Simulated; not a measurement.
# Ta2NbO3: one candidate of a structure search, part 2 of 3

Where does this trial cell of Ta2NbO3 go when cell and atoms are let free?

DFT PBE, scalar-relativistic, plane waves, PAW.

### 4 Coarse relaxation

Input file input.yaml:

```yaml
crystal:
  lattice:
    - [2.40116304, 1.38631213, 3.98032526]
    - [-2.40116304, 1.38631213, 3.98032526]
    - [0.0, -2.77262425, 3.98032526]
  atoms:
    - { symbol: Ta, position: [0.87487203, 0.87487203, 0.87487203] }
    - { symbol: Ta, position: [0.12512797, 0.12512797, 0.12512797] }
    - { symbol: Nb, position: [0.5, 0.5, 0.5] }
    - { symbol: O, position: [0.0, 0.5, 0.5] }
    - { symbol: O, position: [0.5, 0.0, 0.5] }
    - { symbol: O, position: [0.5, 0.5, 0.0] }
basis:
  ecutwfc: 420
kpoints:
  mp_grid: { grid: [6, 6, 6] }
hamiltonian:
  xc: pbe
scf:
  occupations: { method: gaussian, width: 0.1 }
  lower_state_search: "off"
output:
  forces: true
  stress: true
  eigenvalues: true
relax:
  adjacent_minimum: "off"
  f_tol: 0.04
  max_steps: 70
  cell: { stress_tol: 0.4 }
```

Launch:

```console
dft run input.yaml --threads 1 --pin off --max-ram 2560MiB --backend cpu --events-out ev --progress --plain --runs-dir out
```

Output:

```text
Warning: RAYON_NUM_THREADS=1 ignored (pool sized by the plan → 1); use --threads N
Engine: dft, x86_64-unknown-linux-gnu
Pseudopotentials: kind: paw
Pseudopotential: Ta, paw, valence charge 13, recommended cutoff 420 eV (normal), Ta.paw
Pseudopotential: Nb, paw, valence charge 13, recommended cutoff 420 eV (normal), Nb.paw
Pseudopotential: O, paw, valence charge 6, recommended cutoff 420 eV (normal), O.paw
Functional definition: PBE
  parameter kappa = 0.804
  parameter beta = 0.06672455060314922
  exchange = pbe_x(kappa = kappa, mu = beta*pi^2/3)
  correlation = pbe_c(beta = beta)
Crystal: 6 atoms, lattice volume = 79.497 Å³
Basis set: ecut = 420 eV, 1513 PW (Γ), exchange–correlation on 72×72×72 points (8 copies of the dense FFT grid, shifted against one another)
Bands: 35, of which v1, the nominal top of the filled ones, is band 29 counted from 1 (28 counted from 0)
Symmetry: 12 space group operations
Space group: R-3m (ITA 166), of the structure as read, at distance tolerance 4.3e-5 Å
k-points: 32 of 216
Non-local potential: Ta, projectors of the file, l = 0: 3, l = 1: 2, l = 2: 2, l = 3: 1
Non-local potential: Nb, projectors of the file, l = 0: 3, l = 1: 2, l = 2: 2, l = 3: 1
Non-local potential: O, projectors of the file, l = 0: 2, l = 1: 2, l = 2: 1
PAW form: soft (Blöchl's): semilocal exchange-correlation on the pseudo side does not see the compensation charge
PAW one-centre angular grid: Ta, 590 points (default); XC on 64 Gauss nodes
PAW one-centre angular grid: Nb, 590 points (default); XC on 64 Gauss nodes
PAW one-centre angular grid: O, 110 points (default); XC on 64 Gauss nodes
Initial density: superposition of atomic densities (neutral atoms: chi_scale 0, normalization atom), corrected by the library's trained network
Initial wavefunctions: pseudopotential atomic-orbital guess
Functional: x = pbe(κ = 0.804, μ = 0.2195149727645171), c = pbe(β = 0.06672455060314922)
SCF iter   1: F=—  HF=-26111.633923 eV  |F-HF|=—  |Δ(HF+E_count)|=         —  Δρ=3.01e-2  dr2=1.30e0  ethr=1.77e-3  ⟨swp⟩=5.1  Hψ=4474  notcnv=0
preconditioner: auto → Kerker (q_TF=auto, 2.581 Å⁻¹)  [metal: Δε(μ)=0.022 eV  Ē_g=7.313 eV  σ=0.100 eV  W_gap=0.12  n_scr=14 (ndim 8)  ℏωp=23.9 eV  f_vac=0.000  D(μ)=4.58/eV (n_scr^D=58)]
SCF iter   2: F=—  HF=-26111.520773 eV  |F-HF|=—  |Δ(HF+E_count)|=   1.13e-1  Δρ=1.12e-2  dr2=2.37e-1  ethr=1.77e-3  ⟨swp⟩=1.2  Hψ=1392  notcnv=0  defer=1
SCF iter   3: F=—  HF=-26111.493960 eV  |F-HF|=—  |Δ(HF+E_count)|=   2.68e-2  Δρ=4.13e-3  dr2=7.48e-3  ethr=4.16e-4  ⟨swp⟩=1.1  Hψ=1086  notcnv=0  defer=15
SCF iter   4: F=—  HF=-26111.492664 eV  |F-HF|=—  |Δ(HF+E_count)|=   1.30e-3  Δρ=2.20e-3  dr2=5.79e-3  ethr=1.31e-5  ⟨swp⟩=2.0  Hψ=1599  notcnv=0  defer=15
SCF iter   5: F=—  HF=-26111.492179 eV  |F-HF|=—  |Δ(HF+E_count)|=   4.85e-4  Δρ=2.88e-4  dr2=5.68e-5  ethr=1.02e-5  ⟨swp⟩=1.0  Hψ=1083  notcnv=0  defer=15
SCF iter   6: F=—  HF=-26111.492180 eV  |F-HF|=—  |Δ(HF+E_count)|=   9.16e-7  Δρ=1.03e-4  dr2=1.01e-5  ethr=9.96e-8  ⟨swp⟩=2.0  Hψ=1625  notcnv=0  defer=25
SCF iter   7: F=—  HF=-26111.492180 eV  |F-HF|=—  |Δ(HF+E_count)|=   1.66e-7  Δρ=2.75e-5  dr2=8.48e-7  ethr=1.77e-8  ⟨swp⟩=1.0  Hψ=1085  notcnv=0  defer=26
SCF iter   8: F=-26111.492180 eV  HF=-26111.492180 eV  |F-HF|=3.03e-9  |Δ(HF+E_count)|=   4.95e-8  Δρ=2.64e-6  dr2=7.46e-9  ethr=1.75e-10  ⟨swp⟩=9.1  Hψ=4280  notcnv=0
SCF 1 converged in 8 iterations: F = -26111.492180 eV  dr2 = 7.46e-9
relax step   1: F+E_penalty+E_count = -26111.49217982 eV  Δ(F+E_penalty+E_count) = +0.000e0 eV  max|allowed force component| = 7.046e-1 eV/Å  Δτ_max = 0.0000 Å  P = -13.813 GPa  Ω = 79.497 Å³  (8 SCF iters, dr2 threshold 1.00e-7 eV, accepted)
Crystal: 6 atoms, lattice volume = 76.710 Å³
Basis set: ecut = 420 eV, 1459 PW (Γ), exchange–correlation on 72×72×72 points (8 copies of the dense FFT grid, shifted against one another)
Initial density: handed on by an earlier stage of this run
Initial wavefunctions: those handed on with the density
iter 1 solved again at ethr=1.17e-3 eV; its pass at ethr=3.10e-3 eV (dr2=6.69e-1 eV) is discarded
SCF iter   1: F=—  HF=-26113.017100 eV  |F-HF|=—  |Δ(HF+E_count)|=         —  Δρ=2.33e-2  dr2=6.74e-1  ethr=1.17e-3  ⟨swp⟩=1.0  Hψ=6753  notcnv=0
preconditioner: auto → Kerker (q_TF=auto, 2.597 Å⁻¹)  [metal: Δε(μ)=0.032 eV  Ē_g=7.511 eV  σ=0.100 eV  W_gap=0.18  n_scr=14 (ndim 8)  ℏωp=24.4 eV  f_vac=0.000  D(μ)=4.19/eV (n_scr^D=44)]
SCF iter   2: F=—  HF=-26112.914683 eV  |F-HF|=—  |Δ(HF+E_count)|=   1.02e-1  Δρ=1.01e-2  dr2=1.42e-1  ethr=1.17e-3  ⟨swp⟩=1.9  Hψ=1181  notcnv=0
SCF iter   3: F=—  HF=-26112.884767 eV  |F-HF|=—  |Δ(HF+E_count)|=   2.99e-2  Δρ=1.21e-3  dr2=1.35e-3  ethr=2.49e-4  ⟨swp⟩=2.0  Hψ=1412  notcnv=0  defer=1
SCF iter   4: F=—  HF=-26112.884612 eV  |F-HF|=—  |Δ(HF+E_count)|=   1.55e-4  Δρ=4.12e-4  dr2=1.39e-4  ethr=2.36e-6  ⟨swp⟩=2.0  Hψ=1844  notcnv=0  defer=1
SCF iter   5: F=—  HF=-26112.884577 eV  |F-HF|=—  |Δ(HF+E_count)|=   3.53e-5  Δρ=8.13e-5  dr2=5.48e-6  ethr=2.43e-7  ⟨swp⟩=2.6  Hψ=1758  notcnv=0  defer=1
SCF iter   6: F=-26112.884577 eV  HF=-26112.884577 eV  |F-HF|=4.08e-8  |Δ(HF+E_count)|=   1.38e-7  Δρ=2.27e-5  dr2=2.93e-7  ethr=1.05e-9  ⟨swp⟩=7.6  Hψ=4956  notcnv=0
SCF 2 converged in 6 iterations: F = -26112.884577 eV  dr2 = 2.93e-7
relax step   2: F+E_penalty+E_count = -26112.88457661 eV  Δ(F+E_penalty+E_count) = -1.392e0 eV  max|allowed force component| = 5.260e-1 eV/Å  Δτ_max = 0.0240 Å  P = -11.368 GPa  Ω = 76.710 Å³  energy of the carried Pulay correction = +8.737e-3 eV  (6 SCF iters, dr2 threshold 6.00e-7 eV, accepted)
Crystal: 6 atoms, lattice volume = 73.944 Å³
Basis set: ecut = 420 eV, 1463 PW (Γ), exchange–correlation on 72×72×72 points (8 copies of the dense FFT grid, shifted against one another)
iter 1 solved again at ethr=3.55e-4 eV; its pass at ethr=3.10e-3 eV (dr2=2.02e-1 eV) is discarded
SCF iter   1: F=—  HF=-26114.149733 eV  |F-HF|=—  |Δ(HF+E_count)|=         —  Δρ=1.38e-2  dr2=2.03e-1  ethr=3.55e-4  ⟨swp⟩=1.0  Hψ=6835  notcnv=0
preconditioner: auto → Kerker (q_TF=auto, 2.612 Å⁻¹)  [metal: Δε(μ)=0.018 eV  Ē_g=7.867 eV  σ=0.100 eV  W_gap=0.10  n_scr=20 (ndim 8)  ℏωp=24.8 eV  f_vac=0.000  D(μ)=5.10/eV (n_scr^D=58)]
SCF iter   2: F=—  HF=-26114.123676 eV  |F-HF|=—  |Δ(HF+E_count)|=   2.61e-2  Δρ=6.46e-3  dr2=4.48e-2  ethr=3.55e-4  ⟨swp⟩=1.0  Hψ=1120  notcnv=0
SCF iter   3: F=—  HF=-26114.116437 eV  |F-HF|=—  |Δ(HF+E_count)|=   7.24e-3  Δρ=1.04e-3  dr2=6.79e-4  ethr=7.87e-5  ⟨swp⟩=2.0  Hψ=1262  notcnv=0
SCF iter   4: F=—  HF=-26114.116394 eV  |F-HF|=—  |Δ(HF+E_count)|=   4.30e-5  Δρ=2.71e-4  dr2=5.98e-5  ethr=1.19e-6  ⟨swp⟩=2.3  Hψ=1684  notcnv=0
SCF iter   5: F=—  HF=-26114.116385 eV  |F-HF|=—  |Δ(HF+E_count)|=   9.10e-6  Δρ=5.73e-5  dr2=2.53e-6  ethr=1.05e-7  ⟨swp⟩=2.2  Hψ=1581  notcnv=0
SCF iter   6: F=-26114.116385 eV  HF=-26114.116385 eV  |F-HF|=6.36e-8  |Δ(HF+E_count)|=   3.83e-7  Δρ=1.40e-5  dr2=1.78e-7  ethr=1.05e-9  ⟨swp⟩=6.3  Hψ=4664  notcnv=0
SCF 3 converged in 6 iterations: F = -26114.116385 eV  dr2 = 1.78e-7
relax step   3: F+E_penalty+E_count = -26114.11638451 eV  Δ(F+E_penalty+E_count) = -1.232e0 eV  max|allowed force component| = 1.907e0 eV/Å  Δτ_max = 0.0314 Å  P = -6.685 GPa  Ω = 73.944 Å³  energy of the carried Pulay correction = +1.772e-2 eV  (6 SCF iters, dr2 threshold 6.00e-7 eV, accepted)
[... from here on, the SCF cycles and remarks between the steps are left out ...]
relax step   4: F+E_penalty+E_count = -26115.46793018 eV  Δ(F+E_penalty+E_count) = -1.352e0 eV  max|allowed force component| = 3.037e0 eV/Å  Δτ_max = 0.0928 Å  P = -1.567 GPa  Ω = 71.636 Å³  energy of the carried Pulay correction = +2.547e-2 eV  (6 SCF iters, dr2 threshold 6.00e-7 eV, accepted)
relax step   5: F+E_penalty+E_count = -26116.82011495 eV  Δ(F+E_penalty+E_count) = -1.352e0 eV  max|allowed force component| = 2.457e0 eV/Å  Δτ_max = 0.1643 Å  P = +5.190 GPa  Ω = 69.933 Å³  energy of the carried Pulay correction = +3.134e-2 eV  (6 SCF iters, dr2 threshold 6.00e-7 eV, accepted)
relax step   6: F+E_penalty+E_count = -26117.24173879 eV  Δ(F+E_penalty+E_count) = -4.216e-1 eV  max|allowed force component| = 8.891e-1 eV/Å  Δτ_max = 0.1697 Å  P = -6.530 GPa  Ω = 75.114 Å³  energy of the carried Pulay correction = +1.388e-2 eV  (7 SCF iters, dr2 threshold 6.00e-7 eV, accepted)
relax step   7: F+E_penalty+E_count = -26117.46011633 eV  Δ(F+E_penalty+E_count) = -2.184e-1 eV  max|allowed force component| = 2.981e-1 eV/Å  Δτ_max = 0.0920 Å  P = +0.718 GPa  Ω = 73.145 Å³  energy of the carried Pulay correction = +2.038e-2 eV  (7 SCF iters, dr2 threshold 6.00e-7 eV, accepted)
relax step   8: F+E_penalty+E_count = -26117.52448631 eV  Δ(F+E_penalty+E_count) = -6.437e-2 eV  max|allowed force component| = 3.822e-1 eV/Å  Δτ_max = 0.0725 Å  P = +2.859 GPa  Ω = 73.177 Å³  energy of the carried Pulay correction = +2.027e-2 eV  (7 SCF iters, dr2 threshold 6.00e-7 eV, accepted)
relax step   9: F+E_penalty+E_count = -26117.58153225 eV  Δ(F+E_penalty+E_count) = -5.705e-2 eV  max|allowed force component| = 1.667e-1 eV/Å  Δτ_max = 0.0855 Å  P = +4.343 GPa  Ω = 74.218 Å³  energy of the carried Pulay correction = +1.682e-2 eV  (6 SCF iters, dr2 threshold 6.00e-7 eV, accepted)
relax step  10: F+E_penalty+E_count = -26117.71480897 eV  Δ(F+E_penalty+E_count) = -1.333e-1 eV  max|allowed force component| = 4.226e-1 eV/Å  Δτ_max = 0.0994 Å  P = +6.166 GPa  Ω = 75.816 Å³  energy of the carried Pulay correction = +1.161e-2 eV  (7 SCF iters, dr2 threshold 6.00e-7 eV, accepted)
relax step  11: F+E_penalty+E_count = -26118.10820994 eV  Δ(F+E_penalty+E_count) = -3.934e-1 eV  max|allowed force component| = 6.201e-1 eV/Å  Δτ_max = 0.1639 Å  P = +5.245 GPa  Ω = 80.200 Å³  energy of the carried Pulay correction = -2.156e-3 eV  (7 SCF iters, dr2 threshold 6.00e-7 eV, accepted)
relax step  12: F+E_penalty+E_count = -26118.18236773 eV  Δ(F+E_penalty+E_count) = -7.416e-2 eV  max|allowed force component| = 1.806e0 eV/Å  Δτ_max = 0.1947 Å  P = +16.144 GPa  Ω = 82.317 Å³  energy of the carried Pulay correction = -8.533e-3 eV  (7 SCF iters, dr2 threshold 6.00e-7 eV, accepted)
relax step  13: F+E_penalty+E_count = -26118.44338319 eV  Δ(F+E_penalty+E_count) = -2.610e-1 eV  max|allowed force component| = 6.099e-2 eV/Å  Δτ_max = 0.0120 Å  P = +2.972 GPa  Ω = 86.399 Å³  energy of the carried Pulay correction = -2.037e-2 eV  (6 SCF iters, dr2 threshold 6.00e-7 eV, accepted)
relax step  14: F+E_penalty+E_count = -26118.45110894 eV  Δ(F+E_penalty+E_count) = -7.726e-3 eV  max|allowed force component| = 1.997e-1 eV/Å  Δτ_max = 0.0703 Å  P = -0.818 GPa  Ω = 90.375 Å³  energy of the carried Pulay correction = -3.136e-2 eV  (6 SCF iters, dr2 threshold 6.00e-7 eV, accepted)
relax step  15: F+E_penalty+E_count = -26118.46394145 eV  Δ(F+E_penalty+E_count) = -1.283e-2 eV  max|allowed force component| = 1.022e-2 eV/Å  Δτ_max = 0.0269 Å  P = -0.005 GPa  Ω = 89.062 Å³  energy of the carried Pulay correction = -2.779e-2 eV  (5 SCF iters, dr2 threshold 6.00e-7 eV, accepted)
relax step  16: F+E_penalty+E_count = -26118.52532327 eV  Δ(F+E_penalty+E_count) = -6.138e-2 eV  max|allowed force component| = 1.649e-2 eV/Å  Δτ_max = 0.0000 Å  P = +0.983 GPa  Ω = 89.062 Å³  stress off target by 1.31e0 GPa  SCF on the basis re-selected at this cell (its energy is not comparable with the rows above)  (6 SCF iters)
relax step  17: F+E_penalty+E_count = -26118.52560784 eV  Δ(F+E_penalty+E_count) = -2.846e-4 eV  max|allowed force component| = 3.130e-2 eV/Å  Δτ_max = 0.0024 Å  P = -0.004 GPa  Ω = 89.630 Å³  energy of the carried Pulay correction = -1.656e-3 eV  (5 SCF iters, dr2 threshold 6.00e-7 eV, accepted)
relax step  18: F+E_penalty+E_count = -26118.52585181 eV  Δ(F+E_penalty+E_count) = -2.440e-4 eV  max|allowed force component| = 1.465e-2 eV/Å  Δτ_max = 0.0008 Å  P = -0.035 GPa  Ω = 89.655 Å³  energy of the carried Pulay correction = -1.671e-3 eV  (3 SCF iters, dr2 threshold 4.27e-7 eV, accepted)
iter 1 solved again at ethr=1.20e-7 eV; its pass at ethr=3.10e-3 eV (dr2=6.83e-5 eV) is discarded
SCF iter   1: F=—  HF=-26118.527488 eV  |F-HF|=—  |Δ(HF+E_count)|=         —  Δρ=1.33e-4  dr2=9.36e-7  ethr=1.20e-7  ⟨swp⟩=3.9  Hψ=7480  notcnv=0
SCF iter   2: F=—  HF=-26118.527708 eV  |F-HF|=—  |Δ(HF+E_count)|=   2.20e-4  Δρ=3.25e-5  dr2=6.86e-7  ethr=1.64e-9  ⟨swp⟩=2.8  Hψ=2286  notcnv=0
SCF iter   3: F=—  HF=-26118.527708 eV  |F-HF|=—  |Δ(HF+E_count)|=   4.42e-7  Δρ=7.68e-6  dr2=2.19e-8  ethr=1.20e-9  ⟨swp⟩=2.0  Hψ=1621  notcnv=0
SCF iter   4: F=-26118.527708 eV  HF=-26118.527708 eV  |F-HF|=3.74e-9  |Δ(HF+E_count)|=   2.99e-7  Δρ=1.14e-6  dr2=9.51e-10  ethr=6.74e-12  ⟨swp⟩=6.2  Hψ=4621  notcnv=0
SCF 19 converged in 4 iterations: F = -26118.527708 eV  dr2 = 9.51e-10
relax step  19: F+E_penalty+E_count = -26118.52770815 eV  Δ(F+E_penalty+E_count) = -1.856e-3 eV  max|allowed force component| = 1.471e-2 eV/Å  Δτ_max = 0.0000 Å  P = -0.026 GPa  Ω = 89.655 Å³  stress off target by 1.34e-1 GPa  SCF on the basis re-selected at this cell (its energy is not comparable with the rows above)  (4 SCF iters)
basis re-selected at this cell: Δ(F+E_penalty+E_count) = -1.856e-3 eV, ΔP = +0.009 GPa vs the last step (what re-selecting the basis moved, of the pressure what is left beyond the Pulay correction that the steps carried, after the strain that the cell walked since its last selection, with what the two solves' SCF thresholds leave and, on support functions, any second-order correction that the steps lacked; it is no measure of the basis error at this ecutwfc). This SCF's stress stands 1.34e-1 GPa from its target on what of the cell is left free (relax.cell.stress_tol is 4.00e-1 GPa) and its largest allowed force component is 1.47e-2 eV/Å (relax.f_tol is 4.00e-2 eV/Å): within both
SCF converged after 4 iterations
Free energy (F): -26118.527708 eV
Harris-Foulkes:  -26118.527708 eV  (|F-HF|=3.74e-9)
Internal energy: -26118.506802 eV  (E = F + TS)
E sigma→0 (E₀):  -26118.517255 eV
Entropy (-TS):   -0.020906 eV (-3.484 meV/atom)
Fermi energy:    13.340640 eV
--- Per-component energies (eV) ---
  E_band       = -483.588884
  E_kinetic    = 1642.968523
  E_local      = -3657.267920  (includes V_loc(G=0)·N_el)
  E_nonlocal   = 291.923351
  E_hartree    = 1287.363260
  E_xc         = -828.938526
  E_vxc        = -897.039997  (∫ρ·V_xc dr)
  E_paw        = -20339.979309  (= ΣΔE_a)
  E_vpaw       = -438.907495  (= ΣTr[D̂ρ^β])
  E_aug_tail   = 0.007446  (compensation charges beyond the density's cutoff)
  E_ewald      = -4514.583627
  E_smearing   = -0.020906  (= −TS)
  E_closure    = 0.000000  (closes the sum)
  Σ components = -26118.527708   (vs F -26118.527708, Δ=0.00e0)
--- Forces (eV/Å), atoms counted from 1 ---
  atom   1  Ta    -0.00000000    -0.00000000    -0.01471470
  atom   2  Ta     0.00000000     0.00000000     0.01471470
  atom   3  Nb     0.00000000     0.00000000     0.00000000
  atom   4  O      0.00000000    -0.00000000     0.00000000
  atom   5  O      0.00000000     0.00000000     0.00000000
  atom   6  O      0.00000000    -0.00000000    -0.00000000
  max |Σ_I F_I| component: 3.47e-18 eV/Å
--- Stress (GPa, compression-positive) ---
        0.027924       0.000000       0.000000
        0.000000       0.027924      -0.000000
        0.000000      -0.000000      -0.134124
  P = ⅓ Tr σ = -0.0261 GPa (-0.261 kbar)
--- Band table (eV; the first three rows and the last of 32) ---
  k-point 0: bands = ["-55.5970", "-55.5828", "-42.4521", "-22.3594", "-22.2476", "-22.1892", "-22.1892", "-22.0328", "-22.0328", "-18.9535", "-18.2465", "-18.2465", "-7.0516", "-6.1685", "-6.1685", "5.3664", "6.3000", "6.3000", "6.8962", "6.8962", "7.0409", "9.2178", "9.7304", "9.7304", "10.4357", "11.5116", "11.5116", "13.4199", "13.4199", "13.7183", "14.4361", "14.4361", "14.6549", "14.6549", "14.9938"]
  k-point 1: bands = ["-55.5962", "-55.5837", "-42.4522", "-22.3529", "-22.2556", "-22.1832", "-22.1827", "-22.0400", "-22.0391", "-18.9535", "-18.2501", "-18.2451", "-6.9822", "-6.1960", "-6.1693", "5.4682", "6.2995", "6.3671", "6.7674", "6.8090", "6.9601", "9.1439", "9.5064", "9.6130", "10.1919", "11.6577", "11.9097", "13.3362", "13.4271", "13.8375", "14.4399", "14.6039", "14.7457", "14.8850", "14.9945"]
  k-point 2: bands = ["-55.5939", "-55.5859", "-42.4524", "-22.3345", "-22.2768", "-22.1687", "-22.1580", "-22.0638", "-22.0567", "-18.9533", "-18.2565", "-18.2423", "-6.8193", "-6.2752", "-6.1708", "5.7375", "6.2279", "6.4314", "6.4745", "6.6545", "7.3068", "8.1280", "8.8354", "9.9298", "10.3179", "11.6211", "12.6065", "13.1000", "13.5865", "14.0638", "14.4201", "14.8930", "14.9660", "15.0473", "15.4574"]
  k-point 31: bands = ["-55.5961", "-55.5836", "-42.4521", "-22.3431", "-22.2782", "-22.1391", "-22.1391", "-22.0891", "-22.0891", "-18.9646", "-18.2459", "-18.2459", "-6.7495", "-6.0755", "-6.0755", "4.7849", "5.3407", "6.2752", "6.2752", "6.6131", "6.6131", "8.7960", "8.7960", "10.4739", "11.9312", "12.2867", "12.2867", "12.2940", "12.7113", "12.7113", "15.6401", "15.6401", "15.9955", "16.2185", "16.2185"]
--- Relaxed structure (17 steps of the walk, 17 accepted, 2 SCFs on fresh bases) ---
  F+E_penalty+E_count = -26118.52770815 eV   max|allowed force component| = 1.471e-2 eV/Å   (the final SCF, on the basis selected at the relaxed cell)
  cell:  # Å, volume = 89.6548 Å³
    - [2.5539890796878164, 1.474546284326529, 3.9677555776628077]
    - [-2.5539890796878164, 1.474546284326529, 3.9677555776628077]
    - [8.910086794437521e-18, -2.949092563668847, 3.967755579515102]
  atoms:
    - { symbol: Ta, position: [0.776324736164235, 0.776324736164235, 0.7763247361642349] }
    - { symbol: Ta, position: [0.22367526383576497, 0.22367526383576494, 0.22367526383576503] }
    - { symbol: Nb, position: [0.49999999999999994, 0.49999999999999994, 0.5] }
    - { symbol: O, position: [-5.551115123125783e-17, 0.5, 0.5] }
    - { symbol: O, position: [0.5, -5.551115123125783e-17, 0.5] }
    - { symbol: O, position: [0.5, 0.5, -5.551115123125783e-17] }
```

It took 55 s on 1 thread of Intel Xeon 6975P-C (Granite Rapids), shared host; peak memory 0.45 GiB.

Relaxation path:

```
step  energy from step 1 (eV/cell)  largest force component (eV/Å)  pressure (GPa)  volume (Å³)
   1                        0.0000                          0.7046          -13.81        79.50
   2                       -1.3924                          0.5260          -11.37        76.71
   3                       -2.6242                          1.9065           -6.69        73.94
   4                       -3.9757                          3.0372           -1.57        71.64
   5                       -5.3279                          2.4572            5.19        69.93
   6                       -5.7496                          0.8891           -6.53        75.11
   7                       -5.9679                          0.2981            0.72        73.15
   8                       -6.0323                          0.3822            2.86        73.18
   9                       -6.0894                          0.1667            4.34        74.22
  10                       -6.2226                          0.4226            6.17        75.82
  11                       -6.6160                          0.6201            5.24        80.20
  12                       -6.6902                          1.8058           16.14        82.32
  13                       -6.9512                          0.0610            2.97        86.40
  14                       -6.9589                          0.1997           -0.82        90.37
  15                       -6.9718                          0.0102            0.00        89.06
  16                       -7.0331                          0.0165            0.98        89.06
  17                       -7.0334                          0.0313            0.00        89.63
  18                       -7.0337                          0.0147           -0.04        89.65
  19                       -7.0355                          0.0147           -0.03        89.65
```

Step 1 is the start. Steps 16, 19 each repeat the geometry before them on a plane-wave basis chosen anew, so the energy can jump there without any move.

Lengths and angles in the start's conventional setting:

|  | before | after | change |
| --- | --- | --- | --- |
| a (Å) | 4.802 | 5.108 | +6.4 % |
| b (Å) | 4.802 | 5.108 | +6.4 % |
| c (Å) | 11.941 | 11.903 | -0.3 % |
| volume (Å³/atom) | 13.25 | 14.94 | +12.8 % |
| shortest distance (Å) | 2.401 | 1.969 | -18.0 % |
| space group (0.01 Å) | R-3m | R-3m | same |

The run keeps the 12 symmetry operations of the start, so it could not have lowered the symmetry.

(Part 2 of 3 ends here.)
